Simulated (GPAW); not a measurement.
Crystal: NiO2.

```xyz
3
Lattice="2.7988 0.0000 0.0000 -1.3994 2.4238 0.0000 0.0000 0.0000 4.6183" Properties=species:S:1:pos:R:3 pbc="T T T"
Ni    0.0000    0.0000    2.3091
O     0.0000    1.6159    1.3576
O     1.3994    0.8079    3.2607
```

The cell comes from a database or a generator and needn't be the stable form of this composition.

Base run:

| Property | Result |
| --- | --- |
| Program | GPAW 26.7.0 |
| Functional | PBEsol |
| Potentials or basis | PAW data sets generated in the run's folder for this functional |
| Cutoff | 800 eV |
| Basis | pw |
| k mesh | 7 × 7 × 4 |
| Occupations | fermi-dirac, width 0.05 eV |
| Spin | collinear spin, ferromagnetic start |
| Starting moments | [1.0, 0.0, 0.0] μB |

Its results: band gap on the k mesh 0.93 eV, indirect (least direct gap 1.23 eV); pressure -0.9 GPa; net moment 0.00 μB per cell; largest force 0.196 eV/Å.

Problem. The run is repeated on the same cell with these changes: functional from PBEsol to LDA; potentials or basis from PAW data sets generated in the run's folder for this functional to the program's PAW data sets (release 1.2.1) made for this functional. What comes out?

Solution. Band gap on the k mesh 0.86 eV, indirect (least direct gap 1.17 eV); pressure -9.4 GPa; net moment 0.00 μB per cell; largest force 0.734 eV/Å.

Caveats: the stock nickel data set gives pressures a few GPa off other programs; the run has no moments, though such compounds are often magnetic; a magnetic state may lie lower.

A k mesh can miss the band edges.

Wall times with 3 atoms in the input: LDA band structure, 1.8 min; PBEsol band structure, 1.8 min. They ran on one thread of Arm Neoverse V1. This isn't a like-for-like benchmark. The hosts were shared with other jobs.
